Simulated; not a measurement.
**Sn: one candidate structure**

Aim: relax Sn from this start, Hg type (P6/mmm, No. 191), and see where it ends.

Program: an electronic-structure code. Level of theory: DFT PBE, scalar-relativistic, plane waves, PAW. These are calculated values, not measurements.

## 1. The system as given

The structure is hexagonal, space group P6/mmm (No. 191). The conventional cell has a = 5.170 Å, b = 5.170 Å, c = 4.407 Å, α = 90.00°, β = 90.00°, γ = 120.00°. Sn (site symmetry -6m2) is surrounded by 3 Sn at 2.98 Å. Sn (site symmetry 6/mmm) is surrounded by 12 Sn at 3.71 Å.

As a file:

```xyz
3
Lattice="5.1701 0.0000 0.0000 -2.5851 4.4775 0.0000 0.0000 0.0000 4.4071" Properties=species:S:1:pos:R:3 pbc="T T T"
Sn    0.0000    2.9850    2.2036
Sn    0.0000    0.0000    0.0000
Sn    2.5851    1.4925    2.2036
```

## 2. A first look at the start

File input.yaml:

```yaml
crystal:
  lattice:
    - [5.1701161172, 0.0, 0.0]
    - [-2.5850580586, 4.477451898, 0.0]
    - [0.0, 0.0, 4.407123451]
  atoms:
    - { symbol: Sn, position: [0.3333333333, 0.6666666667, 0.5] }
    - { symbol: Sn, position: [0.0, 0.0, 0.0] }
    - { symbol: Sn, position: [0.6666666667, 0.3333333333, 0.5] }
basis:
  ecutwfc: 420
kpoints:
  mp_grid: { grid: [6, 6, 4] }
hamiltonian:
  xc: pbe
scf:
  occupations: { method: gaussian, width: 0.1 }
  lower_state_search: "off"
output:
  forces: true
  stress: true
  eigenvalues: true
```

The log of the run (excerpt; [...] marks lines left out):

```text
Warning: RAYON_NUM_THREADS=1 ignored (pool sized by the plan → 1); use --threads N
[...]
Pseudopotentials: kind: paw
Pseudopotential: Sn, paw, valence charge 14, recommended cutoff 420 eV (normal), Sn.paw
Functional definition: PBE
[...]
Crystal: 3 atoms, lattice volume = 102.020 Å³
Basis set: ecut = 420 eV, 1977 PW (Γ), exchange–correlation on 72×72×60 points (8 copies of the dense FFT grid, shifted against one another)
Bands: 26, of which v1, the nominal top of the filled ones, is band 21 counted from 1 (20 counted from 0)
Symmetry: 24 space group operations
Space group: P6/mmm (ITA 191), of the structure as read, at distance tolerance 4.7e-5 Å
k-points: 21 of 144
[...]
SCF iter   1: F=—  HF=-18071.757120 eV  |F-HF|=—  |Δ(HF+E_count)|=         —  Δρ=1.13e-3  dr2=1.34e-3  ethr=1.77e-3  ⟨swp⟩=6.3  Hψ=2470  notcnv=0
[...]
SCF iter   6: F=-18071.756248 eV  HF=-18071.756248 eV  |F-HF|=8.14e-8  |Δ(HF+E_count)|=   1.47e-7  Δρ=9.97e-6  dr2=7.26e-8  ethr=2.38e-10  ⟨swp⟩=5.4  Hψ=2473  notcnv=0
[...]
SCF converged after 6 iterations
Free energy (F): -18071.756248 eV
[...]
E sigma→0 (E₀):  -18071.749530 eV
Entropy (-TS):   -0.013435 eV (-4.478 meV/atom)
Fermi energy:    7.884577 eV
[...]
--- Forces (eV/Å), atoms counted from 1 ---
  atom   1  Sn    -0.00000000    -0.00000000     0.00000000
  atom   2  Sn    -0.00000000    -0.00000000     0.00000000
  atom   3  Sn    -0.00000000     0.00000000    -0.00000000
[...]
--- Stress (GPa, compression-positive) ---
       -2.162376       0.000000      -0.000000
        0.000000      -2.162376      -0.000000
       -0.000000      -0.000000      -4.473083
  P = ⅓ Tr σ = -2.9326 GPa (-29.326 kbar)
--- Band table (eV; the first three rows and the last of 21) ---
  k-point 0: bands = ["-13.7862", "-13.7839", "-13.7839", "-13.7833", "-13.7833", "-13.6511", "-13.6234", "-13.6234", "-13.5959", "-13.5959", "-13.4962", "-13.4962", "-13.4939", "-13.4939", "-13.4775", "-2.0919", "2.6914", "4.4095", "6.3387", "6.3387", "6.5925", "7.1316", "7.1316", [...]
[...]
```

Run time: 2.9 s. Hardware: 1 thread of an Arm CPU, shared host; peak memory 0.33 GiB.

Read-out: pressure -2.9 GPa, largest force 0.00 eV/Å, gap on this mesh none (metal). By this gap the next run takes a mesh of 12×12×10.

## 3. The relaxation

input.yaml: that of step 2 with these lines changed.

```diff
@@ -12,3 +12,3 @@
 kpoints:
-  mp_grid: { grid: [6, 6, 4] }
+  mp_grid: { grid: [12, 12, 10] }
 hamiltonian:
@@ -17,3 +17,2 @@
   occupations: { method: gaussian, width: 0.1 }
-  lower_state_search: "off"
 output:
@@ -22 +21,6 @@
   eigenvalues: true
+relax:
+  adjacent_minimum: "off"
+  f_tol: 0.01
+  max_steps: 80
+  cell: { stress_tol: 0.05 }
```

The log of the run:

```text
Warning: RAYON_NUM_THREADS=1 ignored (pool sized by the plan → 1); use --threads N
Engine: dft, aarch64-unknown-linux-gnu
[... 3 set-up lines as earlier in the session ...]
  parameter kappa = 0.804
  parameter beta = 0.06672455060314922
  exchange = pbe_x(kappa = kappa, mu = beta*pi^2/3)
  correlation = pbe_c(beta = beta)
Crystal: 3 atoms, lattice volume = 102.020 Å³
Basis set: ecut = 420 eV, 1977 PW (Γ), exchange–correlation on 72×72×60 points (8 copies of the dense FFT grid, shifted against one another)
Bands: 26, of which v1, the nominal top of the filled ones, is band 21 counted from 1 (20 counted from 0)
[... 2 set-up lines as earlier in the session ...]
k-points: 114 of 1440
Non-local potential: Sn, projectors of the file, l = 0: 2, l = 1: 2, l = 2: 2, l = 3: 2
PAW form: soft (Blöchl's): semilocal exchange-correlation on the pseudo side does not see the compensation charge
PAW one-centre angular grid: Sn, 590 points (default); XC on 64 Gauss nodes
Initial density: superposition of atomic densities (neutral atoms: chi_scale 0, normalization atom), corrected by the library's trained network
Initial wavefunctions: pseudopotential atomic-orbital guess
Functional: x = pbe(κ = 0.804, μ = 0.2195149727645171), c = pbe(β = 0.06672455060314922)
SCF iter   1: F=—  HF=-18071.794740 eV  |F-HF|=—  |Δ(HF+E_count)|=         —  Δρ=1.29e-3  dr2=2.31e-3  ethr=1.77e-3  ⟨swp⟩=6.2  Hψ=13373  notcnv=0
preconditioner: auto → Kerker (q_TF=auto, 2.353 Å⁻¹)  [metal: Δε(μ)=0.013 eV  Ē_g=18.948 eV  σ=0.100 eV  W_gap=0.07  n_scr=20 (ndim 8)  ℏωp=23.8 eV  f_vac=0.000  D(μ)=1.80/eV (n_scr^D=8)]
SCF iter   2: F=—  HF=-18071.793277 eV  |F-HF|=—  |Δ(HF+E_count)|=   1.46e-3  Δρ=8.66e-4  dr2=1.00e-3  ethr=5.49e-6  ⟨swp⟩=2.0  Hψ=6281  notcnv=0
SCF iter   3: F=—  HF=-18071.793553 eV  |F-HF|=—  |Δ(HF+E_count)|=   2.76e-4  Δρ=4.04e-4  dr2=3.07e-4  ethr=2.38e-6  ⟨swp⟩=3.0  Hψ=5339  notcnv=0
SCF iter   4: F=—  HF=-18071.793607 eV  |F-HF|=—  |Δ(HF+E_count)|=   5.42e-5  Δρ=2.16e-4  dr2=3.83e-5  ethr=7.31e-7  ⟨swp⟩=2.0  Hψ=3593  notcnv=0
SCF iter   5: F=—  HF=-18071.793599 eV  |F-HF|=—  |Δ(HF+E_count)|=   8.22e-6  Δρ=3.02e-5  dr2=1.41e-6  ethr=9.12e-8  ⟨swp⟩=2.0  Hψ=5302  notcnv=0
SCF iter   6: F=—  HF=-18071.793600 eV  |F-HF|=—  |Δ(HF+E_count)|=   1.11e-6  Δρ=3.39e-5  dr2=7.26e-7  ethr=3.36e-9  ⟨swp⟩=2.0  Hψ=5316  notcnv=0
SCF iter   7: F=-18071.793600 eV  HF=-18071.793600 eV  |F-HF|=4.39e-8  |Δ(HF+E_count)|=   3.95e-7  Δρ=8.80e-6  dr2=6.20e-8  ethr=2.38e-10  ⟨swp⟩=5.8  Hψ=13280  notcnv=0
SCF 1 converged in 7 iterations: F = -18071.793600 eV  dr2 = 6.20e-8
relax step   1: F+E_penalty+E_count = -18071.79359953 eV  Δ(F+E_penalty+E_count) = +0.000e0 eV  max|allowed force component| = 1.419e-16 eV/Å  Δτ_max = 0.0000 Å  P = -2.946 GPa  Ω = 102.020 Å³  (7 SCF iters, dr2 threshold 1.00e-7 eV, accepted)
Crystal: 3 atoms, lattice volume = 94.682 Å³
Basis set: ecut = 420 eV, 1843 PW (Γ), exchange–correlation on 72×72×60 points (8 copies of the dense FFT grid, shifted against one another)
Initial density: handed on by an earlier stage of this run
Initial wavefunctions: those handed on with the density
iter 1 solved again at ethr=1.92e-6 eV; its pass at ethr=3.10e-3 eV (dr2=8.06e-4 eV) is discarded
SCF iter   1: F=—  HF=-18071.937163 eV  |F-HF|=—  |Δ(HF+E_count)|=         —  Δρ=7.56e-4  dr2=9.17e-4  ethr=1.92e-6  ⟨swp⟩=2.9  Hψ=19950  notcnv=0
preconditioner: auto → Kerker (q_TF=auto, 2.383 Å⁻¹)  [metal: Δε(μ)=0.006 eV  Ē_g=19.096 eV  σ=0.100 eV  W_gap=0.03  n_scr=20 (ndim 8)  ℏωp=24.7 eV  f_vac=0.000  D(μ)=2.29/eV (n_scr^D=20)]
SCF iter   2: F=—  HF=-18071.937053 eV  |F-HF|=—  |Δ(HF+E_count)|=   1.10e-4  Δρ=4.94e-4  dr2=3.79e-4  ethr=1.92e-6  ⟨swp⟩=1.0  Hψ=2965  notcnv=0
SCF iter   3: F=—  HF=-18071.936983 eV  |F-HF|=—  |Δ(HF+E_count)|=   6.96e-5  Δρ=8.86e-5  dr2=1.39e-5  ethr=9.02e-7  ⟨swp⟩=2.0  Hψ=3297  notcnv=0
SCF iter   4: F=—  HF=-18071.936982 eV  |F-HF|=—  |Δ(HF+E_count)|=   1.90e-6  Δρ=3.40e-5  dr2=1.85e-6  ethr=3.31e-8  ⟨swp⟩=3.0  Hψ=5476  notcnv=0
SCF iter   5: F=-18071.936982 eV  HF=-18071.936982 eV  |F-HF|=1.61e-8  |Δ(HF+E_count)|=   1.95e-8  Δρ=7.88e-6  dr2=1.11e-7  ethr=7.14e-10  ⟨swp⟩=7.0  Hψ=13659  notcnv=0
SCF 2 converged in 5 iterations: F = -18071.936982 eV  dr2 = 1.11e-7
relax step   2: F+E_penalty+E_count = -18071.93698152 eV  Δ(F+E_penalty+E_count) = -1.434e-1 eV  max|allowed force component| = 3.007e-16 eV/Å  Δτ_max = 0.0000 Å  P = -1.344 GPa  Ω = 94.682 Å³  energy of the carried Pulay correction = +9.828e-4 eV  (5 SCF iters, dr2 threshold 3.00e-7 eV, accepted)
Crystal: 3 atoms, lattice volume = 90.464 Å³
Basis set: ecut = 420 eV, 1783 PW (Γ), exchange–correlation on 72×72×60 points (8 copies of the dense FFT grid, shifted against one another)
iter 1 solved again at ethr=3.06e-6 eV; its pass at ethr=3.10e-3 eV (dr2=1.29e-3 eV) is discarded
SCF iter   1: F=—  HF=-18072.041287 eV  |F-HF|=—  |Δ(HF+E_count)|=         —  Δρ=8.74e-4  dr2=1.33e-3  ethr=3.06e-6  ⟨swp⟩=2.8  Hψ=19765  notcnv=0
preconditioner: auto → Kerker (q_TF=auto, 2.401 Å⁻¹)  [metal: Δε(μ)=0.028 eV  Ē_g=19.206 eV  σ=0.100 eV  W_gap=0.15  n_scr=20 (ndim 8)  ℏωp=25.3 eV  f_vac=0.000  D(μ)=2.13/eV (n_scr^D=8)]
SCF iter   2: F=—  HF=-18072.041207 eV  |F-HF|=—  |Δ(HF+E_count)|=   7.94e-5  Δρ=5.87e-4  dr2=6.11e-4  ethr=3.06e-6  ⟨swp⟩=1.0  Hψ=2964  notcnv=0
SCF iter   3: F=—  HF=-18072.041158 eV  |F-HF|=—  |Δ(HF+E_count)|=   4.93e-5  Δρ=9.03e-5  dr2=8.71e-6  ethr=1.46e-6  ⟨swp⟩=2.0  Hψ=3518  notcnv=0
SCF iter   4: F=—  HF=-18072.041159 eV  |F-HF|=—  |Δ(HF+E_count)|=   8.01e-7  Δρ=2.10e-5  dr2=4.87e-7  ethr=2.07e-8  ⟨swp⟩=3.0  Hψ=5535  notcnv=0
SCF iter   5: F=-18072.041159 eV  HF=-18072.041159 eV  |F-HF|=2.27e-8  |Δ(HF+E_count)|=   3.26e-8  Δρ=6.44e-6  dr2=6.44e-8  ethr=7.14e-10  ⟨swp⟩=6.6  Hψ=12196  notcnv=0
SCF 3 converged in 5 iterations: F = -18072.041159 eV  dr2 = 6.44e-8
relax step   3: F+E_penalty+E_count = -18072.04115878 eV  Δ(F+E_penalty+E_count) = -1.042e-1 eV  max|allowed force component| = 2.544e-17 eV/Å  Δτ_max = 0.0000 Å  P = -0.534 GPa  Ω = 90.464 Å³  energy of the carried Pulay correction = +1.567e-3 eV  (5 SCF iters, dr2 threshold 3.00e-7 eV, accepted)
[... 10 lines left out ...]
relax step   4: F+E_penalty+E_count = -18072.16878240 eV  Δ(F+E_penalty+E_count) = -1.276e-1 eV  max|allowed force component| = 7.093e-17 eV/Å  Δτ_max = 0.0000 Å  P = -0.197 GPa  Ω = 87.741 Å³  energy of the carried Pulay correction = +1.946e-3 eV  (5 SCF iters, dr2 threshold 3.00e-7 eV, accepted)
[... 10 lines left out ...]
relax step   5: F+E_penalty+E_count = -18072.30968107 eV  Δ(F+E_penalty+E_count) = -1.409e-1 eV  max|allowed force component| = 4.626e-17 eV/Å  Δτ_max = 0.0000 Å  P = +0.058 GPa  Ω = 85.244 Å³  energy of the carried Pulay correction = +2.301e-3 eV  (5 SCF iters, dr2 threshold 3.00e-7 eV, accepted)
[... 10 lines left out ...]
relax step   6: F+E_penalty+E_count = -18072.40846256 eV  Δ(F+E_penalty+E_count) = -9.878e-2 eV  max|allowed force component| = 1.234e-17 eV/Å  Δτ_max = 0.0000 Å  P = +0.405 GPa  Ω = 83.006 Å³  energy of the carried Pulay correction = +2.625e-3 eV  (5 SCF iters, dr2 threshold 3.00e-7 eV, accepted)
[... 10 lines left out ...]
relax step   7: F+E_penalty+E_count = -18072.42010060 eV  Δ(F+E_penalty+E_count) = -1.164e-2 eV  max|allowed force component| = 1.041e-16 eV/Å  Δτ_max = 0.0000 Å  P = -0.224 GPa  Ω = 84.041 Å³  energy of the carried Pulay correction = +2.441e-3 eV  (5 SCF iters, dr2 threshold 3.00e-7 eV, accepted)
[... 9 lines left out ...]
relax step   8: F+E_penalty+E_count = -18072.41984292 eV  Δ(F+E_penalty+E_count) = +2.577e-4 eV  max|allowed force component| = 1.203e-16 eV/Å  Δτ_max = 0.0000 Å  P = +0.340 GPa  Ω = 83.076 Å³  energy of the carried Pulay correction = +2.594e-3 eV  (4 SCF iters, dr2 threshold 1.39e-7 eV, rejected (line search))
[... 10 lines left out ...]
relax step   9: F+E_penalty+E_count = -18072.42044133 eV  Δ(F+E_penalty+E_count) = -3.407e-4 eV  max|allowed force component| = 1.696e-17 eV/Å  Δτ_max = 0.0000 Å  P = -0.011 GPa  Ω = 83.658 Å³  energy of the carried Pulay correction = +2.502e-3 eV  (6 SCF iters, accepted)
Basis set: ecut = 420 eV, 1661 PW (Γ), exchange–correlation on 80×80×48 points (8 copies of the dense FFT grid, shifted against one another)
Initial wavefunctions: pseudopotential atomic-orbital guess (no wavefunctions were taken with the density)
iter 1 solved again at ethr=1.63e-7 eV; its pass at ethr=3.10e-3 eV (dr2=6.85e-5 eV) is discarded
SCF iter   1: F=—  HF=-18072.420066 eV  |F-HF|=—  |Δ(HF+E_count)|=         —  Δρ=1.02e-4  dr2=1.19e-6  ethr=1.63e-7  ⟨swp⟩=3.0  Hψ=20473  notcnv=0
preconditioner: auto → Kerker (q_TF=auto, 2.432 Å⁻¹)  [metal: Δε(μ)=0.016 eV  Ē_g=19.440 eV  σ=0.100 eV  W_gap=0.09  n_scr=26 (ndim 8)  ℏωp=26.3 eV  f_vac=0.000  D(μ)=1.82/eV (n_scr^D=8)]
SCF iter   2: F=—  HF=-18072.420069 eV  |F-HF|=—  |Δ(HF+E_count)|=   2.75e-6  Δρ=5.52e-5  dr2=3.53e-7  ethr=2.83e-9  ⟨swp⟩=2.0  Hψ=3645  notcnv=0
SCF iter   3: F=—  HF=-18072.420071 eV  |F-HF|=—  |Δ(HF+E_count)|=   1.69e-6  Δρ=1.70e-6  dr2=9.27e-10  ethr=8.40e-10  ⟨swp⟩=2.0  Hψ=5157  notcnv=0
SCF iter   4: F=—  HF=-18072.420071 eV  |F-HF|=—  |Δ(HF+E_count)|=  6.11e-10  Δρ=2.91e-7  dr2=4.74e-11  ethr=1.00e-12  ⟨swp⟩=9.0  Hψ=17844  notcnv=0
SCF iter   5: F=-18072.420071 eV  HF=-18072.420071 eV  |F-HF|=1.46e-11  |Δ(HF+E_count)|=  1.46e-11  Δρ=8.53e-8  dr2=6.41e-12  ethr=1.00e-12  ⟨swp⟩=5.8  Hψ=11642  notcnv=0
SCF 10 converged in 5 iterations: F = -18072.420071 eV  dr2 = 6.41e-12
relax step  10: F+E_penalty+E_count = -18072.42007062 eV  Δ(F+E_penalty+E_count) = +3.707e-4 eV  max|allowed force component| = 2.776e-17 eV/Å  Δτ_max = 0.0000 Å  P = -0.018 GPa  Ω = 83.658 Å³  stress off target by 2.29e-2 GPa  SCF on the basis re-selected at this cell (its energy is not comparable with the rows above)  (5 SCF iters)
basis re-selected at this cell: Δ(F+E_penalty+E_count) = +3.707e-4 eV, ΔP = -0.007 GPa vs the last step (what re-selecting the basis moved, of the pressure what is left beyond the Pulay correction that the steps carried, after the strain that the cell walked since its last selection, with what the two solves' SCF thresholds leave and, on support functions, any second-order correction that the steps lacked; it is no measure of the basis error at this ecutwfc). The dense FFT grid was sized anew with the basis: this SCF ran on 40×40×24 points, the steps before it on 36×36×30, so part of this shift can come from that change (see relax.cell in the input reference). This SCF's stress stands 2.29e-2 GPa from its target on what of the cell is left free (relax.cell.stress_tol is 5.00e-2 GPa) and its largest allowed force component is 2.78e-17 eV/Å (relax.f_tol is 1.00e-2 eV/Å): within both
SCF converged after 5 iterations
Free energy (F): -18072.420071 eV
Harris-Foulkes:  -18072.420071 eV  (|F-HF|=1.46e-11)
Internal energy: -18072.410995 eV  (E = F + TS)
E sigma→0 (E₀):  -18072.415533 eV
Entropy (-TS):   -0.009075 eV (-3.025 meV/atom)
Fermi energy:    10.531376 eV
--- Per-component energies (eV) ---
  E_band       = -257.940902
  E_kinetic    = 557.224505
  E_local      = -2535.455674  (includes V_loc(G=0)·N_el)
  E_nonlocal   = -98.078437
  E_hartree    = 1582.775331
  E_xc         = -1148.226742
  E_vxc        = -288.364945  (∫ρ·V_xc dr)
  E_paw        = -12404.607512  (= ΣΔE_a)
  E_vpaw       = -1058.817101  (= ΣTr[D̂ρ^β])
  E_aug_tail   = -0.000001  (compensation charges beyond the density's cutoff)
  E_ewald      = -4026.042466
  E_smearing   = -0.009075  (= −TS)
  E_closure    = 0.000000  (closes the sum)
  Σ components = -18072.420071   (vs F -18072.420071, Δ=0.00e0)
--- Forces (eV/Å), atoms counted from 1 ---
  atom   1  Sn     0.00000000    -0.00000000    -0.00000000
  atom   2  Sn    -0.00000000     0.00000000     0.00000000
  atom   3  Sn    -0.00000000     0.00000000     0.00000000
  max |Σ_I F_I| component: 1.39e-17 eV/Å
--- Stress (GPa, compression-positive) ---
       -0.022900      -0.000000       0.000000
       -0.000000      -0.022900      -0.000000
        0.000000      -0.000000      -0.008849
  P = ⅓ Tr σ = -0.0182 GPa (-0.182 kbar)
--- Band table (eV; the first three rows and the last of 114) ---
  k-point 0: bands = ["-11.2235", "-11.1388", "-11.1388", "-11.0826", "-11.0826", "-11.0733", "-10.9750", "-10.9683", "-10.9683", "-10.9018", "-10.9018", "-10.8907", "-10.8907", "-10.8441", "-10.8441", "-0.4413", "4.7155", "5.0289", "7.9418", "7.9418", "8.0406", "8.0406", "13.9294", "17.4087", "18.0452", "18.0452"]
  k-point 1: bands = ["-11.2036", "-11.1396", "-11.1396", "-11.0912", "-11.0912", "-11.0548", "-10.9679", "-10.9679", "-10.9546", "-10.9073", "-10.9073", "-10.8883", "-10.8883", "-10.8501", "-10.8501", "-0.2934", "4.8257", "5.1678", "8.0779", "8.0779", "8.1974", "8.1974", "12.3928", "17.2870", "17.4108", "17.8417"]
  k-point 2: bands = ["-11.1512", "-11.1422", "-11.1422", "-11.1129", "-11.1129", "-11.0063", "-10.9667", "-10.9667", "-10.9211", "-10.9211", "-10.9011", "-10.8843", "-10.8843", "-10.8644", "-10.8644", "0.1503", "5.1219", "5.5860", "8.4718", "8.4718", "8.6625", "8.6625", "10.1594", "14.9948", "15.1189", "16.8156"]
  k-point 113: bands = ["-11.1552", "-11.1552", "-11.1324", "-11.1324", "-11.0410", "-11.0277", "-10.9614", "-10.9496", "-10.9496", "-10.9433", "-10.9433", "-10.9038", "-10.8126", "-10.7855", "-10.7855", "4.5971", "4.5971", "4.9114", "6.4294", "7.2103", "7.2103", "11.8032", "12.9353", "12.9353", "13.0557", "13.0557"]
--- Relaxed structure (9 steps of the walk, 8 accepted, 1 SCFs on fresh bases) ---
  F+E_penalty+E_count = -18072.42007062 eV   max|allowed force component| = 2.776e-17 eV/Å   (the final SCF, on the basis selected at the relaxed cell)
  cell:  # Å, volume = 83.6584 Å³
    - [5.4638452881396615, -3.608453332508349e-32, 1.8468461938034854e-33]
    - [-2.7319226440698308, 4.731828821876853, -1.7312726859404476e-17]
    - [1.089895362553608e-33, -1.7040791566477934e-17, 3.2358032579497737]
  atoms:
    - { symbol: Sn, position: [0.3333333333333333, 0.6666666666666666, 0.5] }
    - { symbol: Sn, position: [-2.5915681448069163e-35, -5.567919820672777e-34, 0.0] }
    - { symbol: Sn, position: [0.6666666666666666, 0.3333333333333333, 0.5] }
```

Wall time 2.6 min (1 thread of an Arm CPU, shared host); peak memory 0.5 GiB.

Relaxation path:

| step | E - E(step 1) (eV/cell) | largest force component (eV/Å) | pressure (GPa) | volume (Å³) |
| --- | --- | --- | --- | --- |
| 1 | 0.0000 | 0.0000 | -2.95 | 102.02 |
| 2 | -0.1434 | 0.0000 | -1.34 | 94.68 |
| 3 | -0.2476 | 0.0000 | -0.53 | 90.46 |
| 4 | -0.3752 | 0.0000 | -0.20 | 87.74 |
| 5 | -0.5161 | 0.0000 | 0.06 | 85.24 |
| 6 | -0.6149 | 0.0000 | 0.40 | 83.01 |
| 7 | -0.6265 | 0.0000 | -0.22 | 84.04 |
| 8 | -0.6262 | 0.0000 | 0.34 | 83.08 |
| 9 | -0.6268 | 0.0000 | -0.01 | 83.66 |
| 10 | -0.6265 | 0.0000 | -0.02 | 83.66 |

Step 1 is the start. Step 10 repeats the geometry before it on a plane-wave basis chosen anew for that cell, so its energy need not be comparable with the rows above.

|  | before | after | change |
| --- | --- | --- | --- |
| a (Å) | 5.170 | 5.464 | +5.7 % |
| b (Å) | 5.170 | 5.464 | +5.7 % |
| c (Å) | 4.407 | 3.236 | -26.6 % |
| volume (Å³/atom) | 34.01 | 27.89 | -18.0 % |
| shortest distance (Å) | 2.985 | 3.155 | +5.7 % |
| space group (0.01 Å) | P6/mmm | P6/mmm | same |

The run keeps the 24 symmetry operations of the start, so it could not have lowered the symmetry.

[end of part 1 of 2]
